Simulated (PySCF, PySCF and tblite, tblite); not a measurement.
# C8H7N: a path driven as ring inversion, and NMR exchange, part 2 of 2

PySCF and tblite. Atoms count from 0.

## 10. Shieldings, start: PBE0/6-31++G**

Job settings and geometry (Å):

```
{"job": {"kind": "nmr", "xc": "PBE0", "basis": "6-31++G**", "pop": false}, "charge": 0, "multiplicity": 1}
N     -3.681412    -0.211980     0.724881
C     -2.543746    -0.169955     0.620992
C     -1.113715    -0.112088     0.465544
C     -0.609433    -1.112265    -0.538944
C      0.697166    -1.384109    -0.625600
C      1.731742    -0.665722     0.064492
C      1.705370     0.660851     0.321663
C      0.638827     1.544244    -0.058941
C     -0.655506     1.208955    -0.090297
H     -0.636190    -0.290983     1.439467
H     -1.335919    -1.603825    -1.169118
H      1.025450    -2.182452    -1.278167
H      2.645217    -1.212014     0.261120
H      2.598587     1.129075     0.714864
H      0.931004     2.540432    -0.364597
H     -1.405040     1.870782    -0.498771
```

The program printed:

```text
coarse grid: 14096 points
cycle   1  E = -363.3403808620  dE =  1.570e+00  |g| = 4.854e-01  |ddm| = 7.580e+00
cycle   2  E = -363.1948005589  dE =  1.456e-01  |g| = 9.495e-01  |ddm| = 6.086e+00
cycle   3  E = -363.3972790447  dE = -2.025e-01  |g| = 1.534e-01  |ddm| = 3.668e+00
cycle   4  E = -363.4029305797  dE = -5.652e-03  |g| = 4.237e-02  |ddm| = 7.202e-01
cycle   5  E = -363.4033565639  dE = -4.260e-04  |g| = 1.098e-02  |ddm| = 2.487e-01
cycle   6  E = -363.4033817012  dE = -2.514e-05  |g| = 4.749e-03  |ddm| = 6.398e-02
cycle   7  E = -363.4033877076  dE = -6.006e-06  |g| = 9.086e-04  |ddm| = 2.021e-02
final grid: 138264 points
cycle   8  E = -363.3256350005  dE = -5.570e-05  |g| = 7.374e-03  |ddm| = 2.614e-01
cycle   9  E = -363.3256333128  dE =  1.688e-06  |g| = 7.951e-03  |ddm| = 7.765e-02
cycle  10  E = -363.3256505719  dE = -1.726e-05  |g| = 1.305e-03  |ddm| = 4.570e-02
cycle  11  E = -363.3256509746  dE = -4.027e-07  |g| = 5.055e-04  |ddm| = 7.163e-03
cycle  12  E = -363.3256510424  dE = -6.776e-08  |g| = 7.709e-05  |ddm| = 2.298e-03
cycle  13  E = -363.3256510432  dE = -8.200e-10  |g| = 5.867e-05  |ddm| = 5.377e-04
cycle  14  E = -363.3256510439  dE = -6.896e-10  |g| = 2.070e-05  |ddm| = 2.184e-04
converged SCF energy = -363.3256510439

GIAO shielding tensors (ppm)
atom      isotropic    diamagn.    paramagn.     s11        s22        s33       span
  0 N       13.287     315.693    -302.406   -132.730   -130.233    302.825    435.556
  1 C       83.528     281.493    -197.965    -23.813    -16.770    291.166    314.979
  2 C      166.368     235.678     -69.310    154.003    169.361    175.740     21.737
  3 C       84.382     267.299    -182.918     15.098     71.873    166.174    151.076
  4 C       77.055     258.767    -181.712    -19.906     76.175    174.896    194.802
  5 C       70.454     271.335    -200.881    -31.649     65.611    177.402    209.051
  6 C       70.437     271.289    -200.852    -31.654     65.580    177.385    209.038
  7 C       77.047     258.786    -181.739    -19.896     76.185    174.853    194.749
  8 C       84.416     267.264    -182.848     15.115     72.005    166.128    151.013
  9 H       29.741      27.707       2.033     23.597     28.330     37.295     13.698
 10 H       26.300      29.179      -2.878     21.467     27.514     29.919      8.452
 11 H       25.053      29.151      -4.098     21.969     25.206     27.984      6.015
 12 H       24.542      30.160      -5.618     21.513     25.137     26.977      5.464
 13 H       24.540      30.148      -5.608     21.515     25.135     26.970      5.456
 14 H       25.050      29.150      -4.100     21.968     25.204     27.980      6.011
 15 H       26.303      29.183      -2.880     21.472     27.513     29.924      8.452
```

It took 46 s on 1 thread of Arm Neoverse N1, shared host; peak memory 0.86 GiB.

Key values: HOMO -7.19 eV, LUMO -1.42 eV; dipole 4.36 D.

## 11. Single-point energy, saddle of leg 1: PBE0/6-31++G**

Job settings and geometry (Å):

```
{"job": {"kind": "sp", "xc": "PBE0", "basis": "6-31++G**", "pop": false}, "charge": 0, "multiplicity": 1}
N     -3.390661     0.114395    -0.947074
C     -2.463521     0.005871    -0.287708
C     -1.266462    -0.127508     0.528913
C     -0.534797    -1.351824     0.033092
C      0.722787    -1.514060    -0.370006
C      1.805164    -0.559026    -0.452175
C      1.778647     0.756680    -0.198517
C      0.660642     1.569952     0.224608
C     -0.586614     1.220799     0.529176
H     -1.618750    -0.332719     1.556305
H     -1.183905    -2.220577     0.014039
H      1.000294    -2.515301    -0.677692
H      2.747879    -0.986658    -0.769002
H      2.701630     1.307707    -0.326692
H      0.896747     2.623788     0.313185
H     -1.269081     2.008480     0.829547
```

The program printed:

```text
coarse grid: 14096 points
cycle   1  E = -363.3234343540  dE =  1.538e+00  |g| = 4.988e-01  |ddm| = 6.448e+00
cycle   2  E = -363.1599953006  dE =  1.634e-01  |g| = 9.910e-01  |ddm| = 5.772e+00
cycle   3  E = -363.3843727766  dE = -2.244e-01  |g| = 1.547e-01  |ddm| = 3.648e+00
cycle   4  E = -363.3901314615  dE = -5.759e-03  |g| = 4.115e-02  |ddm| = 6.618e-01
cycle   5  E = -363.3905410052  dE = -4.095e-04  |g| = 8.075e-03  |ddm| = 2.192e-01
cycle   6  E = -363.3905572971  dE = -1.629e-05  |g| = 1.806e-03  |ddm| = 4.980e-02
cycle   7  E = -363.3905581257  dE = -8.286e-07  |g| = 3.913e-04  |ddm| = 1.221e-02
final grid: 138264 points
cycle   8  E = -363.3124497422  dE = -3.950e-05  |g| = 6.776e-03  |ddm| = 3.609e-01
cycle   9  E = -363.3124496400  dE =  1.022e-07  |g| = 6.993e-03  |ddm| = 5.165e-02
cycle  10  E = -363.3124631675  dE = -1.353e-05  |g| = 7.166e-04  |ddm| = 3.324e-02
cycle  11  E = -363.3124632618  dE = -9.426e-08  |g| = 3.925e-04  |ddm| = 4.118e-03
cycle  12  E = -363.3124632938  dE = -3.197e-08  |g| = 1.029e-04  |ddm| = 1.068e-03
cycle  13  E = -363.3124632955  dE = -1.771e-09  |g| = 5.306e-05  |ddm| = 3.826e-04
cycle  14  E = -363.3124632963  dE = -7.218e-10  |g| = 1.495e-05  |ddm| = 1.900e-04
converged SCF energy = -363.3124632963
```

Wall time 24 s (1 thread of Arm Neoverse N1, shared host); peak memory 0.68 GiB.

This run: HOMO -6.53 eV, LUMO -2.20 eV; dipole 4.00 D.

## 12. Shieldings, end: PBE0/6-31++G**

Job settings and geometry (Å):

```
{"job": {"kind": "nmr", "xc": "PBE0", "basis": "6-31++G**", "pop": false}, "charge": 0, "multiplicity": 1}
N     -1.861646     0.376417    -2.074309
C     -1.615486     0.164731    -0.978392
C     -1.341611    -0.108022     0.417461
C     -0.492402    -1.342201     0.568794
C      0.657445    -1.492610    -0.096551
C      1.295896    -0.482580    -0.894904
C      1.271595     0.839609    -0.629073
C      0.602429     1.439417     0.492297
C     -0.536819     1.002490     1.038845
H     -2.301418    -0.228368     0.929011
H     -0.860211    -2.114699     1.228255
H      1.177255    -2.439897    -0.027863
H      1.935579    -0.839296    -1.691100
H      1.893338     1.498284    -1.220665
H      1.087917     2.304845     0.925418
H     -0.927221     1.446567     1.942917
```

The program printed:

```text
coarse grid: 14096 points
cycle   1  E = -363.3318502114  dE =  1.572e+00  |g| = 4.890e-01  |ddm| = 6.059e+00
cycle   2  E = -363.1845814781  dE =  1.473e-01  |g| = 9.466e-01  |ddm| = 3.327e+00
cycle   3  E = -363.3908439293  dE = -2.063e-01  |g| = 1.643e-01  |ddm| = 2.029e+00
cycle   4  E = -363.3972876510  dE = -6.444e-03  |g| = 4.195e-02  |ddm| = 9.652e-01
cycle   5  E = -363.3977014419  dE = -4.138e-04  |g| = 7.052e-03  |ddm| = 2.476e-01
cycle   6  E = -363.3977132203  dE = -1.178e-05  |g| = 1.968e-03  |ddm| = 6.046e-02
cycle   7  E = -363.3977140783  dE = -8.581e-07  |g| = 8.970e-04  |ddm| = 1.323e-02
final grid: 138264 points
cycle   8  E = -363.3210962048  dE = -5.242e-05  |g| = 7.537e-03  |ddm| = 2.971e-01
cycle   9  E = -363.3210937978  dE =  2.407e-06  |g| = 8.311e-03  |ddm| = 7.084e-02
cycle  10  E = -363.3211119819  dE = -1.818e-05  |g| = 1.455e-03  |ddm| = 4.510e-02
cycle  11  E = -363.3211124234  dE = -4.415e-07  |g| = 6.690e-04  |ddm| = 5.780e-03
cycle  12  E = -363.3211125347  dE = -1.113e-07  |g| = 1.472e-04  |ddm| = 2.361e-03
cycle  13  E = -363.3211125382  dE = -3.477e-09  |g| = 7.852e-05  |ddm| = 4.453e-04
cycle  14  E = -363.3211125396  dE = -1.418e-09  |g| = 8.973e-06  |ddm| = 3.521e-04
cycle  15  E = -363.3211125397  dE = -2.001e-11  |g| = 1.973e-06  |ddm| = 1.094e-04
converged SCF energy = -363.3211125397

GIAO shielding tensors (ppm)
atom      isotropic    diamagn.    paramagn.     s11        s22        s33       span
  0 N       14.076     322.900    -308.825   -143.960   -116.666    302.853    446.814
  1 C       90.243     278.093    -187.850    -16.530     -5.151    292.411    308.941
  2 C      168.021     245.509     -77.488    150.617    170.913    182.531     31.914
  3 C       87.652     270.328    -182.676     20.038     67.702    175.216    155.177
  4 C       74.794     266.110    -191.315    -23.360     73.383    174.360    197.720
  5 C       68.623     268.064    -199.441    -35.380     63.318    177.933    213.313
  6 C       68.664     268.029    -199.365    -35.301     63.365    177.930    213.231
  7 C       74.794     266.057    -191.262    -23.362     73.377    174.368    197.730
  8 C       87.686     270.326    -182.639     20.034     67.838    175.187    155.152
  9 H       27.678      24.635       3.043     24.508     24.708     33.820      9.312
 10 H       26.159      30.407      -4.249     21.037     26.615     30.824      9.787
 11 H       24.928      28.469      -3.541     21.966     25.262     27.557      5.590
 12 H       24.340      29.991      -5.652     21.186     24.885     26.949      5.763
 13 H       24.341      29.987      -5.646     21.187     24.885     26.951      5.764
 14 H       24.927      28.444      -3.516     21.965     25.260     27.558      5.593
 15 H       26.162      30.401      -4.238     21.042     26.620     30.824      9.782
```

Wall time 50 s (1 thread of Arm Neoverse N1, shared host); peak memory 0.86 GiB.

Key values: HOMO -7.07 eV, LUMO -1.39 eV; dipole 3.97 D.

## 13. Second level: PBE0/6-31++G** + D3(BJ)

Job settings and geometry (Å):

```
{"job": {"smiles": "N#CC1C=CC=CC=C1", "charge": 0, "mult": 1, "motion": "ring", "what": "7-membered ring", "atoms": [2, 3, 4, 5, 6, 7, 8], "ring": [2, 3, 4, 5, 6, 7, 8], "study": "path", "level": {"kind": "nmr", "xc": "PBE0", "basis": "6-31++G**", "wide": true}, "fields": [80, 270, 500], "first": 2, "seed": 902, "kind": "pathvar"}, "charge": 0, "multiplicity": 1}
N     -3.681412    -0.211980     0.724881
C     -2.543746    -0.169955     0.620992
C     -1.113715    -0.112088     0.465544
C     -0.609433    -1.112265    -0.538944
C      0.697166    -1.384109    -0.625600
C      1.731742    -0.665722     0.064492
C      1.705370     0.660851     0.321663
C      0.638827     1.544244    -0.058941
C     -0.655506     1.208955    -0.090297
H     -0.636190    -0.290983     1.439467
H     -1.335919    -1.603825    -1.169118
H      1.025450    -2.182452    -1.278167
H      2.645217    -1.212014     0.261120
H      2.598587     1.129075     0.714864
H      0.931004     2.540432    -0.364597
H     -1.405040     1.870782    -0.498771
```

The program printed:

```text
stationary points (kcal/mol above the start)
  n  kind          group   xTB      DFT    lowest mode
  0  minimum      Cs       0.00     0.00     103.8
  1  saddle       Cs       7.25     8.58     -63.8
  2  minimum      Cs       0.04     2.25     100.6

GFN2-xTB energies: T/K, barrier G, reaction G (kcal/mol), k forward, k back (1/s)
 150.00     7.57     0.20       29.3       57.1
 200.00     7.64     0.21   1.88e+04   3.17e+04
 250.00     7.72     0.22   9.24e+05   1.43e+06
 298.15     7.82     0.23   1.15e+07   1.68e+07
 350.00     7.94     0.24   7.98e+07   1.13e+08
 400.00     8.08     0.26   3.22e+08   4.46e+08
 500.00     8.38     0.29   2.27e+09   3.05e+09

PBE0/pcSseg-1 + D3(BJ) energies: T/K, barrier G, reaction G (kcal/mol), k forward, k back (1/s)
 150.00     8.62     1.68      0.856        236
 200.00     8.69     1.68   1.33e+03   9.18e+04
 250.00     8.78     1.69   1.11e+05   3.34e+06
 298.15     8.87     1.70   1.94e+06   3.44e+07
 350.00     9.00     1.72   1.76e+07   2.08e+08
 400.00     9.13     1.73   8.57e+07   7.59e+08
 500.00     9.43     1.77   7.87e+08   4.67e+09

PBE0/6-31++G** + D3(BJ) energies: T/K, barrier G, reaction G (kcal/mol), k forward, k back (1/s)
 150.00     8.91     2.40      0.331   1.05e+03
 200.00     8.97     2.41        654   2.82e+05
 250.00     9.06     2.42   6.28e+04   8.21e+06
 298.15     9.16     2.43    1.2e+06   7.31e+07
 350.00     9.28     2.45   1.17e+07   3.95e+08
 400.00     9.41     2.46      6e+07   1.33e+09
 500.00     9.71     2.50   5.92e+08   7.32e+09
```

Barriers by level (kcal/mol; entropies in cal/(mol K)). Zero-point and thermal terms come from xTB in every row. ΔG‡ leaves symmetry out; the rate counts one path; effective ΔG‡, where given, is the barrier that would give that rate by Eyring's equation alone:

```
                  level   ΔE‡  with zero-point   ΔH‡   ΔS‡  ΔG‡ (298 K)  ΔE of reaction  k at 298 K (1/s)  effective ΔG‡
               GFN2-xTB  7.25             7.49  7.07  -2.5         7.82            0.04           1.2e+07           7.82
 PBE0/pcSseg-1 + D3(BJ)  8.30             8.54  8.12  -2.5         8.87            1.52           1.9e+06           8.87
PBE0/6-31++G** + D3(BJ)  8.58             8.83  8.41  -2.5         9.16            2.25           1.2e+06           9.16
```

## 14. Summary of results

The summary covers parts 1 to 2.

| quantity | value |
| --- | --- |
| barrier (PBE0/pcSseg-1 + D3(BJ)) | ΔE‡ 8.3, ΔG‡(298 K) 8.9 kcal/mol |
| barrier (GFN2-xTB) | ΔE‡ 7.2 kcal/mol |
| rate at 298 K | 1.9e+06 s⁻¹ |
| end of the path | 1.5 kcal/mol from the start |

**Reading.** DFT puts the top 8.3 kcal/mol above the start (xTB: 7.2); the rate from the DFT barrier is 1.9e+06 s⁻¹ at 298 K. An error of 1.4 kcal/mol changes that rate tenfold. PBE0/6-31++G** + D3(BJ) moves the barrier from 8.3 to 8.6 kcal/mol.
